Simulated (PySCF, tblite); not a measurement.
**C5H11BNP: geometry, infrared bands and NMR shifts**

Aim: predict the infrared bands and NMR shifts of C5H11BNP (`C=C/C=C(\C)B(N)P`).

Programs: tblite 0.8.0 and PySCF 2.14.0, with density-fitted response routines of our own. Each step states its level of theory. These are calculated values for one molecule in the gas phase, unless marked as measured. Atoms are numbered from 0 throughout.

### 1 Starting geometry

19 atoms, charge 0, multiplicity 1; geometry from: force field or distance geometry start.

Bonds of the start (Å): C0–C1 1.35, C1–C2 1.47, C2–C3 1.37, C3–C4 1.50, C3–B5 1.60, B5–N6 1.52, B5–P7 1.94, C0–H8 1.08, C0–H9 1.07, C1–H10 1.07, C2–H11 1.08, C4–H12 1.11, C4–H13 1.11, C4–H14 1.11, N6–H15 1.03, N6–H16 1.05, P7–H17 1.46, P7–H18 1.45.

### 2 Geometry optimisation with GFN2-xTB

Job settings and geometry (Å):

```
{"job": {"kind": "relax", "xc": "GFN2-xTB", "basis": "xTB"}, "charge": 0, "multiplicity": 1}
C      3.312800    -0.096700     0.807000
C      2.220800     0.430000     0.217700
C      0.942800    -0.298800     0.241900
C     -0.196100     0.184300    -0.339000
C     -0.205400     1.511200    -1.028300
B     -1.544000    -0.683500    -0.263600
N     -2.826100    -0.181400    -0.911300
P     -1.592000    -2.394100     0.644600
H      3.272900    -1.059200     1.305000
H      4.237300     0.446000     0.794600
H      2.318600     1.388500    -0.254600
H      0.917100    -1.258700     0.740300
H      0.072800     2.317800    -0.312900
H     -1.191500     1.774600    -1.455600
H      0.513700     1.505900    -1.878100
H     -2.642800    -0.031600    -1.911700
H     -3.068500     0.738700    -0.473000
H     -3.050400    -2.476800     0.651900
H     -1.501900    -1.807100     1.970900
```

Run with:

```bash
> OMP_NUM_THREADS=1 python probes_run.py task.json out
```

This one command runs all jobs of the session in turn.

Output:

```text
step      E/eV     max force
  0    -623.14507    1.695
  1    -623.31713    0.963
  2    -623.39608    0.616
  3    -623.42119    0.519
  4    -623.43449    0.376
  5    -623.44228    0.257
  6    -623.44633    0.199
  7    -623.44996    0.164
  8    -623.45292    0.119
  9    -623.45499    0.119
 10    -623.45692    0.119
 11    -623.45939    0.135
 12    -623.46245    0.154
 13    -623.46556    0.156
 14    -623.46855    0.149
 15    -623.47229    0.149
 16    -623.47883    0.259
 17    -623.49167    0.445
 18    -623.50849    0.854
 19    -623.54115    0.601
 20    -623.58123    1.216
 21    -623.67363    0.960
 22    -623.74710    0.812
 23    -623.88565    0.753
 24    -623.80601    2.868
 25    -623.96499    0.731
 26    -624.01256    0.595
 27    -624.11159    0.742
 28    -624.14911    0.628
 29    -624.20630    0.425
 30    -624.23376    0.416
 31    -624.25872    0.393
 32    -624.27320    0.837
 33    -624.29359    0.365
 34    -624.31050    0.187
 35    -624.32103    0.178
 36    -624.32971    0.183
 37    -624.33548    0.185
 38    -624.34089    0.166
 39    -624.34470    0.108
 40    -624.34708    0.073
 41    -624.34869    0.092
 42    -624.34992    0.109
 43    -624.35103    0.069
 44    -624.35183    0.052
 45    -624.35230    0.043
 46    -624.35264    0.044
 47    -624.35296    0.037
 48    -624.35328    0.043
 49    -624.35361    0.049
 50    -624.35397    0.049
 51    -624.35431    0.040
 52    -624.35463    0.044
 53    -624.35496    0.052
 54    -624.35527    0.053
 55    -624.35555    0.044
 56    -624.35576    0.031
 57    -624.35593    0.033
 58    -624.35611    0.035
 59    -624.35635    0.039
 60    -624.35664    0.050
 61    -624.35698    0.049
 62    -624.35741    0.054
 63    -624.35794    0.067
 64    -624.35849    0.068
 65    -624.35895    0.063
 66    -624.35939    0.061
 67    -624.36000    0.073
 68    -624.36085    0.073
 69    -624.36177    0.069
 70    -624.36249    0.064
 71    -624.36301    0.054
 72    -624.36350    0.049
 73    -624.36398    0.053
 74    -624.36433    0.049
 75    -624.36449    0.045
 76    -624.36471    0.039
 77    -624.36501    0.040
 78    -624.36561    0.046
 79    -624.36608    0.066
 80    -624.36660    0.069
 81    -624.36695    0.050
 82    -624.36730    0.040
 83    -624.36758    0.047
 84    -624.36785    0.049
 85    -624.36821    0.053
 86    -624.36863    0.054
 87    -624.36897    0.038
 88    -624.36923    0.040
 89    -624.36949    0.043
 90    -624.36990    0.047
 91    -624.37048    0.054
 92    -624.37110    0.055
 93    -624.37158    0.045
 94    -624.37194    0.050
 95    -624.37237    0.050
 96    -624.37300    0.063
 97    -624.37361    0.078
 98    -624.37428    0.068
 99    -624.37478    0.068
100    -624.37526    0.052
101    -624.37557    0.039
102    -624.37592    0.045
103    -624.37620    0.047
104    -624.37659    0.052
105    -624.37704    0.049
106    -624.37741    0.042
107    -624.37767    0.047
108    -624.37790    0.040
109    -624.37822    0.034
110    -624.37840    0.020
111    -624.37852    0.024
112    -624.37860    0.024
113    -624.37869    0.019
114    -624.37878    0.018
115    -624.37885    0.016
116    -624.37889    0.016
117    -624.37893    0.016
118    -624.37897    0.014
119    -624.37901    0.011
120    -624.37902    0.009
```

Relaxation path: (not every step is listed)

| step | energy from step 0 (eV) | largest force (eV/Å) |
| --- | --- | --- |
| 0 | 0.0000 | 1.6950 |
| 1 | -0.1721 | 0.9631 |
| 2 | -0.2510 | 0.6157 |
| 3 | -0.2761 | 0.5194 |
| 4 | -0.2894 | 0.3762 |
| 5 | -0.2972 | 0.2570 |
| 6 | -0.3013 | 0.1994 |
| 7 | -0.3049 | 0.1640 |
| 8 | -0.3078 | 0.1186 |
| 18 | -0.3634 | 0.8538 |
| 28 | -1.0040 | 0.6282 |
| 38 | -1.1958 | 0.1663 |
| 48 | -1.2082 | 0.0435 |
| 58 | -1.2110 | 0.0349 |
| 68 | -1.2158 | 0.0731 |
| 78 | -1.2205 | 0.0461 |
| 88 | -1.2242 | 0.0404 |
| 98 | -1.2292 | 0.0684 |
| 108 | -1.2328 | 0.0400 |
| 115 | -1.2338 | 0.0162 |
| 116 | -1.2338 | 0.0159 |
| 117 | -1.2339 | 0.0161 |
| 118 | -1.2339 | 0.0142 |
| 119 | -1.2339 | 0.0114 |
| 120 | -1.2339 | 0.0092 |

Close pairs (by a distance rule), those that changed most:

| bond | before (Å) | after (Å) | change (Å) |
| --- | --- | --- | --- |
| B5–N6 | 1.522 | 1.386 | -0.135 |
| P7–H17 | 1.461 | 1.386 | -0.074 |
| P7–H18 | 1.453 | 1.384 | -0.070 |
| C3–B5 | 1.605 | 1.562 | -0.043 |
| N6–H16 | 1.048 | 1.007 | -0.041 |
| C1–C2 | 1.471 | 1.441 | -0.030 |
| C4–H12 | 1.113 | 1.088 | -0.025 |
| C4–H14 | 1.113 | 1.091 | -0.022 |

The final coordinates are the input of the step that follows.

### 3 Harmonic vibrations with GFN2-xTB

Job settings and geometry (Å):

```
{"job": {"kind": "ir", "xc": "GFN2-xTB", "basis": "xTB"}, "charge": 0, "multiplicity": 1}
C      3.310182    -0.261910     0.712939
C      2.234583     0.346821     0.218035
C      0.922605    -0.249986     0.216783
C     -0.213651     0.282253    -0.275883
C     -0.231848     1.667629    -0.872859
B     -1.519784    -0.574934    -0.285795
N     -2.523347    -0.332965    -1.211282
P     -1.708148    -2.075862     0.902487
H      3.249163    -1.245344     1.149754
H      4.283829     0.197533     0.697426
H      2.335774     1.330001    -0.220579
H      0.872529    -1.247905     0.643735
H      0.362116     2.362468    -0.282801
H     -1.248440     2.051683    -0.921902
H      0.175141     1.647812    -1.884862
H     -2.460473     0.372178    -1.927463
H     -3.360076    -0.888021    -1.285324
H     -3.076556    -1.966404     1.096698
H     -1.413402    -1.405797     2.076505
```

Output:

```text
mode    cm-1     km/mol
  1      44.3      1.28
  2      85.0      0.84
  3      98.5      1.04
  4     105.5      1.03
  5     140.6      0.81
  6     163.8      6.34
  7     229.5      0.84
  8     272.7      0.38
  9     302.3      1.16
 10     341.4      4.13
 11     415.3      3.24
 12     435.7      3.87
 13     459.1     13.47
 14     569.2      0.92
 15     598.3    177.98
 16     630.0     16.60
 17     647.3      1.52
 18     730.7     10.97
 19     744.3      6.97
 20     795.3      1.40
 21     862.2      7.99
 22     889.4      5.25
 23     937.1     18.08
 24     988.5     67.59
 25    1007.1     15.41
 26    1026.8     17.10
 27    1040.2     53.77
 28    1137.8     41.35
 29    1154.7      7.32
 30    1206.0      7.27
 31    1277.6      2.66
 32    1321.8      5.52
 33    1354.8    196.67
 34    1392.9      5.15
 35    1411.9      1.68
 36    1486.4      6.90
 37    1504.9     11.06
 38    1532.7    121.10
 39    1618.0     12.51
 40    1651.5      2.71
 41    2285.4    136.20
 42    2377.8    174.12
 43    2985.1     28.33
 44    3002.4     57.66
 45    3021.0     23.50
 46    3032.7     29.58
 47    3070.0     39.44
 48    3098.4     19.82
 49    3126.8     61.57
 50    3470.7      3.67
 51    3504.9      1.58
```

The strongest bands and the atoms that carry them (share of the mass-weighted mode):

| cm⁻¹ | km/mol | atoms |
| --- | --- | --- |
| 598 | 178.0 | H15 43 %, H16 31 %, N6 20 % |
| 988 | 67.6 | B5 18 %, C4 13 % |
| 1355 | 196.7 | B5 55 %, N6 15 % |
| 1533 | 121.1 | H15 37 %, H16 37 %, N6 16 % |
| 2285 | 136.2 | H17 63 %, H18 34 % |
| 2378 | 174.1 | H18 63 %, H17 34 % |
| 3002 | 57.7 | H11 92 % |
| 3127 | 61.6 | H9 60 %, H8 28 % |

### 4 NMR shieldings: PBE0/pcSseg-1

Same as in step 3 but for these lines:

```diff
@@ -1,2 +1,2 @@
-{"job": {"kind": "ir", "xc": "GFN2-xTB", "basis": "xTB"}, "charge": 0, "multiplicity": 1}
+{"job": {"kind": "nmr", "xc": "PBE0", "basis": "pcSseg-1"}, "charge": 0, "multiplicity": 1}
 C      3.310182    -0.261910     0.712939
```

Level: GIAO PBE0/pcSseg-1 NMR shielding, non-relativistic, gas phase.

Output:

```text
coarse grid: 16024 points
cycle   1  E = -617.4974486107  dE =  8.812e-01  |g| = 4.745e-01  |ddm| = 3.925e+00
cycle   2  E = -617.4927186246  dE =  4.730e-03  |g| = 5.118e-01  |ddm| = 9.735e-01
cycle   3  E = -617.5564550489  dE = -6.374e-02  |g| = 9.583e-02  |ddm| = 5.470e-01
cycle   4  E = -617.5585586184  dE = -2.104e-03  |g| = 4.031e-02  |ddm| = 1.284e-01
cycle   5  E = -617.5589611790  dE = -4.026e-04  |g| = 1.268e-02  |ddm| = 4.328e-02
cycle   6  E = -617.5589995785  dE = -3.840e-05  |g| = 3.654e-03  |ddm| = 1.392e-02
cycle   7  E = -617.5590027079  dE = -3.129e-06  |g| = 7.669e-04  |ddm| = 4.492e-03
final grid: 149264 points
cycle   8  E = -617.6031413236  dE = -4.176e-05  |g| = 9.155e-03  |ddm| = 3.944e-02
cycle   9  E = -617.6031343117  dE =  7.012e-06  |g| = 1.068e-02  |ddm| = 1.895e-02
cycle  10  E = -617.6031626222  dE = -2.831e-05  |g| = 1.531e-03  |ddm| = 1.067e-02
cycle  11  E = -617.6031632166  dE = -5.944e-07  |g| = 3.185e-04  |ddm| = 1.553e-03
cycle  12  E = -617.6031632387  dE = -2.204e-08  |g| = 1.564e-04  |ddm| = 3.941e-04
cycle  13  E = -617.6031632444  dE = -5.771e-09  |g| = 2.787e-05  |ddm| = 1.513e-04
cycle  14  E = -617.6031632446  dE = -2.008e-10  |g| = 6.736e-06  |ddm| = 3.846e-05
converged SCF energy = -617.6031632446

GIAO shielding tensors (ppm)
atom      isotropic    diamagn.    paramagn.     s11        s22        s33       span
  0 C       58.940     253.204    -194.264    -47.247     63.657    160.410    207.657
  1 C       46.553     255.540    -208.987    -72.627     45.300    166.985    239.613
  2 C       34.509     257.761    -223.252    -72.469     43.497    132.499    204.968
  3 C       39.389     260.523    -221.133    -56.441      4.359    170.250    226.692
  4 C      171.547     249.631     -78.083    157.669    171.632    185.341     27.673
  5 B       56.048     197.004    -140.956     19.679     36.106    112.359     92.680
  6 N      158.019     316.560    -158.541     71.022    189.855    213.181    142.159
  7 P      566.197     968.757    -402.560    479.090    590.811    628.690    149.601
  8 H       26.093      31.584      -5.491     23.193     25.136     29.950      6.757
  9 H       26.085      28.031      -1.946     23.755     25.129     29.370      5.615
 10 H       24.674      32.899      -8.225     21.520     22.457     30.045      8.525
 11 H       25.019      36.874     -11.855     21.024     22.613     31.422     10.398
 12 H       29.517      31.648      -2.130     24.838     28.888     34.826      9.988
 13 H       29.969      31.921      -1.952     25.214     30.673     34.020      8.806
 14 H       29.847      30.971      -1.124     26.337     27.174     36.031      9.694
 15 H       27.577      32.176      -4.599     21.815     26.239     34.676     12.861
 16 H       27.642      30.251      -2.609     21.899     26.846     34.181     12.282
 17 H       30.330      30.959      -0.629     25.289     28.219     37.482     12.193
 18 H       30.027      31.777      -1.750     24.855     28.782     36.443     11.588
```

Wall time 58 s (1 thread of Arm Neoverse N1, shared host); peak memory 0.88 GiB.

The references, computed at this level on geometries of the same kind, shield at (ppm): 1H TMS 31.72, 13C TMS 186.9, 15N NH3 267.7, 31P H3PO4 318.4, 11B BF3·OEt2 100.1. Their shielding less the atom's gives the shift. The references are single molecules in the gas phase, so shifts against H2O, NH3, PH3, H3PO4 or CFCl3 are not on the usual liquid scales and can be off by tens of ppm. Atoms listed in one row are averaged.

| atoms | environment | σ (ppm) | δ (ppm) | δ scaled to CDCl3 |
| --- | --- | --- | --- | --- |
| C2 | alkene CH | 34.5 | 152.4 | 146.8 |
| C3 | fully substituted alkene carbon | 39.4 | 147.5 | 142.1 |
| C1 | alkene CH | 46.6 | 140.4 | 135.1 |
| C0 | terminal =CH2 carbon | 58.9 | 128.0 | 123.0 |
| C4 | allylic methyl carbon | 171.5 | 15.4 | 13.1 |
| H10 | hydrogen on an alkene CH | 24.67 | 7.04 | 6.75 |
| H11 | hydrogen on an alkene CH | 25.02 | 6.70 | 6.42 |
| H9 | hydrogen on a terminal =CH2 carbon | 26.08 | 5.63 | 5.42 |
| H8 | hydrogen on a terminal =CH2 carbon | 26.09 | 5.62 | 5.41 |
| H15, H16 | hydrogen on a nitrogen bonded to B | 27.61 | 4.11 | – |
| H12, H13, H14 | hydrogen on an allylic methyl carbon | 29.78 | 1.94 | 1.93 |
| H17, H18 | hydrogen on a phosphorus bonded to B | 30.18 | 1.54 | – |
| B5 | boron bonded to C, N, P | 56.0 | 44.0 | – |
| N6 | nitrogen bonded to B, 2 H | 158.0 | 109.7 | – |
| P7 | phosphorus bonded to B, 2 H | 566.2 | -247.8 | – |

The scaled column applies a straight-line fit of computed shieldings to shifts measured in CDCl3 (root-mean-square error 0.16 ppm for H, 1.9 ppm for C).

The run also stored atomic charges by several schemes (e):

| atoms | Mulliken | IAO | Hirshfeld | ESP fit |
| --- | --- | --- | --- | --- |
| C0 | -0.13 | -0.30 | -0.09 | -0.49 |
| C1 | -0.19 | -0.14 | -0.05 | 0.02 |
| C2 | -0.10 | -0.13 | -0.05 | -0.28 |
| C3 | -0.43 | -0.11 | -0.07 | 0.14 |
| C4 | -0.21 | -0.43 | -0.12 | -0.55 |
| B5 | 0.38 | 0.06 | 0.10 | 0.28 |
| N6 | -0.43 | -0.52 | -0.23 | -0.83 |
| P7 | -0.17 | 0.03 | -0.03 | -0.43 |

Mayer bond orders: C0–C1 1.90, C1–C2 1.12, C2–C3 1.81, C3–C4 1.09, C3–B5 0.92, B5–N6 1.36, B5–P7 1.05.

### 5 Outcome

| quantity | value |
| --- | --- |
| strongest single infrared mode (GFN2-xTB) | 1355 cm⁻¹, 197 km/mol |
| zero-point energy (GFN2-xTB) | 93.8 kcal/mol |
| 13C shifts against TMS (PBE0/pcSseg-1) | 152.4, 147.5, 140.4, 128.0, 15.4 ppm |
| 1H shifts against TMS (PBE0/pcSseg-1, means over atoms taken as alike) | 7.04, 6.70, 5.63, 5.62, 4.11, 1.94, 1.54 ppm |
| 11B shifts against BF3·OEt2 (PBE0/pcSseg-1) | 44.0 ppm |
| 15N shifts against NH3 (PBE0/pcSseg-1) | 109.7 ppm |
| 31P shifts against H3PO4 (PBE0/pcSseg-1) | -247.8 ppm |

In words: Over 120 steps the energy fell by 1.234 eV; of the close pairs, B5–N6 changed most, 1.522 to 1.386 Å. No mode is imaginary among the 51: a minimum at this level. The strongest single mode, at 1355 cm⁻¹, moves mainly B5. Unscaled tight-binding wavenumbers are off by several per cent, some by more. Its intensities can rank the bands wrongly. At PBE0/pcSseg-1: Shielding is most anisotropic at C1 (span 240 ppm, paramagnetic term -209 ppm).
